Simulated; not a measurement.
# MnS6: one candidate of a structure search, part 2 of 2

Where does this trial cell of MnS6 go when cell and atoms are let free?

DFT PBE, scalar-relativistic, plane waves, PAW. The steps go on from the part before.

## 4. Final relaxation

The end of the coarse run is made exact in the group found at a tolerance of 0.06 Å and reduced to its primitive cell.

Contents of input.yaml:

```yaml
crystal:
  lattice:
    - [6.2675149911, 0.0, 0.0]
    - [0.0, 6.2675149911, 0.0]
    - [0.0, 0.0, 6.2675149911]
  atoms:
    - { symbol: Mn, position: [0.5, 0.5, 0.5], spin: 6.04 }
    - { symbol: S, position: [0.0, 0.0, 0.3445513243], spin: -0.15 }
    - { symbol: S, position: [0.0, 0.0, 0.6554486757], spin: -0.15 }
    - { symbol: S, position: [0.3445513243, 0.0, 0.0], spin: -0.15 }
    - { symbol: S, position: [0.6554486757, 0.0, 0.0], spin: -0.15 }
    - { symbol: S, position: [0.0, 0.3445513243, 0.0], spin: -0.15 }
    - { symbol: S, position: [0.0, 0.6554486757, 0.0], spin: -0.15 }
basis:
  ecutwfc: 420
kpoints:
  mp_grid: { grid: [6, 6, 6] }
hamiltonian:
  xc: pbe
scf:
  occupations: { method: gaussian, width: 0.1 }
output:
  forces: true
  stress: true
  eigenvalues: true
  populations: true
magnetization:
  spin_polarized: true
relax:
  adjacent_minimum: "off"
  f_tol: 0.01
  max_steps: 80
  cell: { stress_tol: 0.05 }
```

The run is started by

```console
> dft run input.yaml --threads 1 --pin off --max-ram 2048MiB --backend cpu --events-out ev --progress --plain --runs-dir out
```

The program printed:

```text
Warning: where an SCF of this run starts from atoms to list the orders of its open shells, Mn (site 0, from 0) starts with 5.00 μB on its 3d shell, in the place of the 6.04 μB that the deck gives it: its open shells can hold no more by Hund's first rule. To start from spheres of the given moment, type scf.initial_density.shell_occupations: []
Warning: RAYON_NUM_THREADS=1 ignored (pool sized by the plan → 1); use --threads N
Engine: dft, aarch64-unknown-linux-gnu
Pseudopotentials: kind: paw
Pseudopotential: Mn, paw, valence charge 15, recommended cutoff 420 eV (normal), Mn.paw
Pseudopotential: S, paw, valence charge 6, recommended cutoff 420 eV (normal), S.paw
Functional definition: PBE
  parameter kappa = 0.804
  parameter beta = 0.06672455060314922
  exchange = pbe_x(kappa = kappa, mu = beta*pi^2/3)
  correlation = pbe_c(beta = beta)
Crystal: 7 atoms, lattice volume = 246.199 Å³
Basis set: ecut = 420 eV, 4801 PW (Γ), exchange–correlation on 90×90×90 points (8 copies of the dense FFT grid, shifted against one another)
Bands: 36, of which v1, the nominal top of the filled ones, is band 26 counted from 1 (25 counted from 0)
Symmetry: 48 space group operations
Space group: Pm-3m (ITA 221), of the structure as read, at distance tolerance 6.3e-5 Å
Magnetic group: BNS 221.92 (UNI 1594), of the structure as read, at distance tolerance 6.3e-5 Å
k-points: 20 of 216
Non-local potential: Mn, projectors of the file, l = 0: 3, l = 1: 2, l = 2: 3, l = 3: 1
Non-local potential: S, projectors of the file, l = 0: 2, l = 1: 2, l = 2: 2
PAW form: soft (Blöchl's): semilocal exchange-correlation on the pseudo side does not see the compensation charge
PAW one-centre angular grid: Mn, 590 points (default); XC on 64 Gauss nodes
PAW one-centre angular grid: S, 110 points (default); XC on 64 Gauss nodes
Starting moments: Σ|m| = 6.94 μB on 7 of 7 sites
Initial wavefunctions: pseudopotential atomic-orbital guess
Functional: x = pbe(κ = 0.804, μ = 0.2195149727645171), c = pbe(β = 0.06672455060314922)
SCF iter   1: F=—  HF=-9306.549708 eV  |F-HF|=—  |Δ(HF+E_count)|=         —  Δρ=5.90e-2 (↑2.78e-2 ↓5.90e-2)  dr2=2.98e1  dr2_m=6.14e-1  M=3.427 μB ∫|m|=4.373 μB  β_m=0.30  ethr=3.10e-3  ⟨swp⟩=7.1  Hψ=6312  notcnv=0
Mixer restart at iter 1: flushing history
preconditioner: auto → Kerker (q_TF=auto, 2.099 Å⁻¹)  [metal: Δε(μ)=0.023 eV  Ē_g=7.868 eV  σ=0.100 eV  W_gap=0.13  n_scr=32 (ndim 8)  ℏωp=15.5 eV  f_vac=0.093  D(μ)=24.47/eV (n_scr^D=304)]
spin=Collinear: Kerker preconditioning applied to the charge; magnetization (m = ρ↑ − ρ↓) channel mixes plain (no charge-response kernel on spin).
SCF iter   2: F=—  HF=-9304.995456 eV  |F-HF|=—  |Δ(HF+E_count)|=    1.55e0  Δρ=1.26e-2 (↑1.03e-2 ↓1.26e-2)  dr2=4.10e0  dr2_m=2.74e-2  M=3.954 μB ∫|m|=5.172 μB  β_m=0.34  ethr=3.10e-3  ⟨swp⟩=3.0  Hψ=3519  notcnv=7  defer=59
SCF iter   3: F=—  HF=-9304.414457 eV  |F-HF|=—  |Δ(HF+E_count)|=   5.81e-1  Δρ=7.44e-3 (↑7.44e-3 ↓6.36e-3)  dr2=6.16e-1  dr2_m=1.72e-2  M=4.428 μB ∫|m|=5.658 μB  β_m=0.50  ethr=3.10e-3  ⟨swp⟩=2.5  Hψ=1911  notcnv=0  defer=66
SCF iter   4: F=—  HF=-9304.767815 eV  |F-HF|=—  |Δ(HF+E_count)|=   3.53e-1  Δρ=9.99e-3 (↑3.98e-3 ↓9.99e-3)  dr2=7.03e-1  dr2_m=6.61e-2  M=5.195 μB ∫|m|=6.291 μB  β_m=0.75  ethr=1.21e-3  ⟨swp⟩=2.4  Hψ=2264  notcnv=0  defer=74
SCF iter   5: F=—  HF=-9305.021442 eV  |F-HF|=—  |Δ(HF+E_count)|=         —  Δρ=2.34e-3 (↑1.20e-3 ↓2.34e-3)  dr2=5.11e-2  dr2_m=2.23e-3  M=5.175 μB ∫|m|=6.080 μB  β_m=0.75  ethr=1.21e-3  ⟨swp⟩=3.1  Hψ=2375  notcnv=0  defer=74
Mixer restart at iter 5: flushing history
SCF iter   6: F=—  HF=-9305.035646 eV  |F-HF|=—  |Δ(HF+E_count)|=         —  Δρ=2.68e-3 (↑2.21e-3 ↓2.68e-3)  dr2=1.17e-1  dr2_m=1.10e-3  M=5.260 μB ∫|m|=6.153 μB  β_m=0.75  ethr=1.00e-4  ⟨swp⟩=2.0  Hψ=2868  notcnv=0  defer=66
Mixer restart at iter 6: flushing history
SCF iter   7: F=—  HF=-9305.035110 eV  |F-HF|=—  |Δ(HF+E_count)|=   5.36e-4  Δρ=4.03e-3 (↑2.10e-3 ↓4.03e-3)  dr2=7.04e-2  dr2_m=3.22e-3  M=5.088 μB ∫|m|=6.113 μB  β_m=0.57  ethr=1.00e-4  ⟨swp⟩=2.2  Hψ=2829  notcnv=0  defer=66
SCF iter   8: F=—  HF=-9305.034087 eV  |F-HF|=—  |Δ(HF+E_count)|=   1.02e-3  Δρ=1.29e-3 (↑5.25e-4 ↓1.29e-3)  dr2=1.27e-2  dr2_m=9.59e-4  M=5.140 μB ∫|m|=6.143 μB  β_m=0.69  ethr=1.00e-4  ⟨swp⟩=2.0  Hψ=2581  notcnv=0  defer=66
SCF iter   9: F=—  HF=-9305.041437 eV  |F-HF|=—  |Δ(HF+E_count)|=   7.35e-3  Δρ=2.82e-3 (↑6.69e-4 ↓2.82e-3)  dr2=2.55e-2  dr2_m=3.47e-3  M=5.019 μB ∫|m|=6.163 μB  β_m=0.22  ethr=2.49e-5  ⟨swp⟩=2.1  Hψ=2104  notcnv=0  defer=66  recentre
SCF iter  10: F=—  HF=-9305.037829 eV  |F-HF|=—  |Δ(HF+E_count)|=   3.61e-3  Δρ=1.30e-3 (↑4.91e-4 ↓1.30e-3)  dr2=7.85e-3  dr2_m=1.16e-3  M=5.099 μB ∫|m|=6.184 μB  β_m=0.85  ethr=2.49e-5  ⟨swp⟩=1.9  Hψ=1558  notcnv=0  defer=66
SCF iter  11: F=—  HF=-9305.045190 eV  |F-HF|=—  |Δ(HF+E_count)|=   7.36e-3  Δρ=1.42e-3 (↑3.57e-4 ↓1.42e-3)  dr2=6.57e-3  dr2_m=1.20e-3  M=4.950 μB ∫|m|=6.266 μB  β_m=0.76  ethr=1.54e-5  ⟨swp⟩=2.0  Hψ=2735  notcnv=0  defer=67
SCF iter  12: F=—  HF=-9305.041578 eV  |F-HF|=—  |Δ(HF+E_count)|=   3.61e-3  Δρ=2.15e-3 (↑1.20e-4 ↓2.15e-3)  dr2=2.01e-3  dr2_m=2.57e-3  M=4.862 μB ∫|m|=6.383 μB  β_m=0.98  ethr=1.29e-5  ⟨swp⟩=2.1  Hψ=2814  notcnv=0  defer=66
SCF iter  13: F=—  HF=-9305.046407 eV  |F-HF|=—  |Δ(HF+E_count)|=   4.83e-3  Δρ=3.11e-4 (↑7.62e-5 ↓3.11e-4)  dr2=1.47e-4  dr2_m=6.14e-5  M=4.928 μB ∫|m|=6.321 μB  β_m=0.99  ethr=3.93e-6  ⟨swp⟩=2.0  Hψ=2625  notcnv=0  defer=66
SCF iter  14: F=—  HF=-9305.046526 eV  |F-HF|=—  |Δ(HF+E_count)|=   1.19e-4  Δρ=7.39e-5 (↑4.11e-5 ↓7.39e-5)  dr2=3.20e-5  dr2_m=6.34e-6  M=4.927 μB ∫|m|=6.323 μB  β_m=0.99  ethr=2.89e-7  ⟨swp⟩=2.0  Hψ=2494  notcnv=0  defer=65
SCF iter  15: F=—  HF=-9305.046582 eV  |F-HF|=—  |Δ(HF+E_count)|=   5.54e-5  Δρ=7.92e-5 (↑1.23e-5 ↓7.92e-5)  dr2=1.55e-5  dr2_m=3.22e-6  M=4.918 μB ∫|m|=6.332 μB  β_m=1.00  ethr=6.27e-8  ⟨swp⟩=2.4  Hψ=2329  notcnv=0  defer=65
SCF iter  16: F=—  HF=-9305.046590 eV  |F-HF|=—  |Δ(HF+E_count)|=   7.90e-6  Δρ=3.38e-5 (↑1.26e-5 ↓3.38e-5)  dr2=3.23e-6  dr2_m=7.68e-7  M=4.911 μB ∫|m|=6.336 μB  β_m=1.00  ethr=3.04e-8  ⟨swp⟩=2.0  Hψ=2158  notcnv=0  defer=65
SCF iter  17: F=—  HF=-9305.046590 eV  |F-HF|=—  |Δ(HF+E_count)|=   7.62e-7  Δρ=1.46e-5 (↑5.80e-6 ↓1.46e-5)  dr2=5.00e-7  dr2_m=1.46e-7  M=4.909 μB ∫|m|=6.338 μB  β_m=1.00  ethr=6.34e-9  ⟨swp⟩=2.0  Hψ=1855  notcnv=0  defer=65
SCF iter  18: F=—  HF=-9305.046591 eV  |F-HF|=—  |Δ(HF+E_count)|=   2.18e-7  Δρ=8.73e-7 (↑4.88e-7 ↓8.73e-7)  dr2=3.62e-9  dr2_m=7.12e-10  M=4.908 μB ∫|m|=6.340 μB  β_m=1.00  ethr=9.81e-10  ⟨swp⟩=2.2  Hψ=2549  notcnv=0  defer=65
SCF iter  19: F=-9305.046591 eV  HF=-9305.046591 eV  |F-HF|=7.21e-8  |Δ(HF+E_count)|=   4.35e-9  Δρ=4.37e-6 (↑8.26e-7 ↓4.37e-6)  dr2=8.29e-8  dr2_m=1.16e-8  M=4.907 μB ∫|m|=6.340 μB  ethr=7.09e-12  ⟨swp⟩=7.3  Hψ=5554  notcnv=0
SCF 1 converged in 19 iterations: F = -9305.046591 eV  dr2 = 8.29e-8
relax step   1: F+E_penalty+E_count = -9305.04659052 eV  Δ(F+E_penalty+E_count) = +0.000e0 eV  max|allowed force component| = 2.095e-2 eV/Å  Δτ_max = 0.0000 Å  P = +0.208 GPa  Ω = 246.199 Å³  (19 SCF iters, dr2 threshold 1.00e-7 eV, accepted)
[... 18 lines left out ...]
relax step   2: F+E_penalty+E_count = -9305.04909635 eV  Δ(F+E_penalty+E_count) = -2.506e-3 eV  max|allowed force component| = 2.317e-3 eV/Å  Δτ_max = 0.0035 Å  P = +0.103 GPa  Ω = 248.678 Å³  energy of the carried Pulay correction = -1.353e-4 eV  (10 SCF iters, dr2 threshold 1.09e-7 eV, accepted)
[... 15 lines left out ...]
relax step   3: F+E_penalty+E_count = -9305.04968765 eV  Δ(F+E_penalty+E_count) = -5.913e-4 eV  max|allowed force component| = 1.346e-3 eV/Å  Δτ_max = 0.0026 Å  P = +0.003 GPa  Ω = 250.757 Å³  energy of the carried Pulay correction = -2.476e-4 eV  (11 SCF iters, dr2 threshold 2.63e-8 eV, accepted)
[... 13 lines left out ...]
relax step   4: F+E_penalty+E_count = -9305.04994051 eV  Δ(F+E_penalty+E_count) = -2.529e-4 eV  max|allowed force component| = 1.407e-3 eV/Å  Δτ_max = 0.0000 Å  P = +0.003 GPa  Ω = 250.757 Å³  stress off target by 2.65e-3 GPa  SCF on the basis re-selected at this cell (its energy is not comparable with the rows above)  (9 SCF iters)
basis re-selected at this cell: Δ(F+E_penalty+E_count) = -2.529e-4 eV, ΔP = +0.000 GPa vs the last step (what re-selecting the basis moved, of the pressure what is left beyond the Pulay correction that the steps carried, after the strain that the cell walked since its last selection, with what the two solves' SCF thresholds leave and, on support functions, any second-order correction that the steps lacked; it is no measure of the basis error at this ecutwfc). This SCF's stress stands 2.65e-3 GPa from its target on what of the cell is left free (relax.cell.stress_tol is 5.00e-2 GPa) and its largest allowed force component is 1.41e-3 eV/Å (relax.f_tol is 1.00e-2 eV/Å): within both
SCF converged after 9 iterations
Magnetization: 4.9878 μB (27.9939 up, 23.0061 down)
Absolute magnetization: 6.2730 μB (∫|ρ↑−ρ↓|, with the PAW one-centre terms)
Spin contamination: 0.7395 ħ² per cell (⟨S²⟩ above its minimum at these occupations)
Per-site moments (μB) at R_I (Å): [(5.496055811199316, 1.8827118062098045), (-0.04868787131967293, 0.8036574414871885), (-0.04868787131967299, 0.8036574414871885), (-0.04868787131967282, 0.8036574414871885), (-0.04868787131967285, 0.8036574414871885), (-0.048687871319673004, 0.8036574414871885), (-0.04868787131967297, 0.8036574414871885)]
Free energy (F): -9305.049941 eV
Harris-Foulkes:  -9305.049941 eV  (|F-HF|=5.46e-12)
Internal energy: -9304.976117 eV  (E = F + TS)
E sigma→0 (E₀):  -9305.013029 eV
Entropy (-TS):   -0.073823 eV (-10.546 meV/atom)
Fermi energy:    2.106657 eV
--- Per-component energies (eV) ---
  E_band       = -608.177694
  E_kinetic    = 924.028748
  E_local      = -4385.426314  (includes V_loc(G=0)·N_el)
  E_nonlocal   = 430.815594
  E_hartree    = 1707.762857
  E_xc         = -682.186799
  E_vxc        = -650.682447  (∫ρ·V_xc dr)
  E_paw        = -4910.339421  (= ΣΔE_a)
  E_vpaw       = -342.438856  (= ΣTr[D̂ρ^β])
  E_aug_tail   = 0.000000  (compensation charges beyond the density's cutoff)
  E_ewald      = -2389.630783
  E_smearing   = -0.073823  (= −TS)
  E_closure    = -0.000000  (closes the sum)
  Σ components = -9305.049941   (vs F -9305.049941, Δ=0.00e0)
--- Forces (eV/Å), atoms counted from 1 ---
  atom   1  Mn     0.00000000    -0.00000000     0.00000000
  atom   2  S     -0.00000000    -0.00000000     0.00140723
  atom   3  S      0.00000000     0.00000000    -0.00140723
  atom   4  S      0.00140723     0.00000000     0.00000000
  atom   5  S     -0.00140723    -0.00000000     0.00000000
  atom   6  S      0.00000000     0.00140723    -0.00000000
  atom   7  S     -0.00000000    -0.00140723     0.00000000
  max |Σ_I F_I| component: 2.78e-17 eV/Å
--- Stress (GPa, compression-positive) ---
        0.002650       0.000000       0.000000
        0.000000       0.002650      -0.000000
        0.000000      -0.000000       0.002650
  P = ⅓ Tr σ = 0.0027 GPa (0.027 kbar)
--- Band table (eV; the first three rows and the last of 40) ---
  k-point 0 ↑: bands = ["-81.0139", "-49.7789", "-49.7789", "-49.7789", "-13.7065", "-13.1163", "-13.1163", "-8.3328", "-8.3328", "-8.3328", "-4.9369", "-2.1227", "-2.1227", "-2.1227", "-2.0144", "-2.0144", "-1.6524", "-1.6524", "-1.6524", "-1.3168", "-1.3168", "-1.3168", "-1.1751", "-1.1751", "0.0352", "0.2715", "0.2715", "0.2715", "3.6699", "3.6699", "3.6699", "5.0826", "5.0826", "5.0826", "5.9915", "5.9915"]
[... 3 lines left out ...]
--- Relaxed structure (3 steps of the walk, 3 accepted, 1 SCFs on fresh bases) ---
  F+E_penalty+E_count = -9305.04994051 eV   max|allowed force component| = 1.407e-3 eV/Å   (the final SCF, on the basis selected at the relaxed cell)
  cell:  # Å, volume = 250.7567 Å³
    - [6.305954961958567, -4.0524775913148085e-34, -2.5679065925163143e-34]
    - [2.3672888899759775e-34, 6.305954961958567, -3.209883240645393e-35]
    - [-2.5679065925163143e-34, -3.209883240645393e-35, 6.305954961958567]
  atoms:
    - { symbol: Mn, position: [0.49999999999999994, 0.49999999999999994, 0.49999999999999994] }
    - { symbol: S, position: [6.919502699395795e-20, -1.9770007712559484e-20, 0.34552217103004357] }
    - { symbol: S, position: [6.919502699395798e-20, -1.9770007712559643e-20, 0.6544778289699562] }
    - { symbol: S, position: [0.34552217103004357, -1.9770007712559403e-20, -1.9770007712559436e-20] }
    - { symbol: S, position: [0.6544778289699562, -1.977000771255934e-20, -1.9770007712559517e-20] }
    - { symbol: S, position: [6.919502699395807e-20, 0.34552217103004357, -1.97700077125595e-20] }
    - { symbol: S, position: [6.919502699395814e-20, 0.6544778289699562, -1.9770007712559433e-20] }
--- Löwdin populations: 7 sites ---
  site symbol       q [e]    m [muB]
     0     Mn     14.3356     5.6519
     1      S      6.0364    -0.1103
     2      S      6.0364    -0.1103
     3      S      6.0364    -0.1103
     4      S      6.0364    -0.1103
     5      S      6.0364    -0.1103
     6      S      6.0364    -0.1103
  spilling = 0.008744 (of n_electrons = 51.000000)
```

Wall time 2.4 min (1 thread of Arm Neoverse V1, shared host); peak memory 0.64 GiB.

Relaxation path:

```csv
step,energy from step 1 (eV/cell),largest force component (eV/Å),pressure (GPa),volume (Å³)
1,0.0000,0.0209,0.21,246.20
2,-0.0025,0.0023,0.10,248.68
3,-0.0031,0.0013,0.00,250.76
4,-0.0033,0.0014,0.00,250.76
```

Step 1 is the start. Step 4 repeats the geometry before it on a plane-wave basis chosen anew for that cell, so its energy need not be comparable with the rows above.

|  | before | after | change |
| --- | --- | --- | --- |
| a (Å) | 6.268 | 6.306 | +0.6 % |
| b (Å) | 6.268 | 6.306 | +0.6 % |
| c (Å) | 6.268 | 6.306 | +0.6 % |
| volume (Å³/atom) | 35.17 | 35.82 | +1.9 % |
| shortest distance (Å) | 1.949 | 1.948 | 0.0 % |
| space group (0.01 Å) | Pm-3m | Pm-3m | same |

Forces and stress were held to the start's 48 operations: a distortion of lower symmetry was not tested.

By site:

```tsv
atom	moment in the atom's sphere (μB)	Löwdin electrons
Mn1	5.50	14.34
S2	-0.05	6.04
S3	-0.05	6.04
S4	-0.05	6.04
S5	-0.05	6.04
S6	-0.05	6.04
S7	-0.05	6.04
```

The Löwdin counts miss 0.45 of the 51 electrons, which the atomic orbitals do not span, so they are no charges.

## 5. What came out

What follows sums up all 2 parts. Changes of volume or cell count from the first structure of part 1.

| quantity | value |
| --- | --- |
| symmetry at the end (tolerance 0.05 Å) | space group Pm-3m (No. 221) |
| conventional cell | a = 6.306 Å, b = 6.306 Å, c = 6.306 Å, α = 90.00°, β = 90.00°, γ = 90.00° |
| volume | 35.82 Å³/atom |
| energy over the elements | +0.89 eV/atom |
| gap on the mesh | none (metal) |
| total moment | 4.99 μB/cell |

The space group Pm-3m (No. 221) is kept, and the volume per atom grows by 69.6 % from the first guess. The formation energy is positive, so the separate elements lie lower. No finished test with a distortion of lower symmetry is shown, so the end may be a saddle point. With one magnetic atom in the cell only ferromagnetic order fits, and no U was applied, so an antiferromagnetic state was not tested. Without a U such compounds often come out metallic though many are antiferromagnetic insulators. Other magnetic orders were not searched.
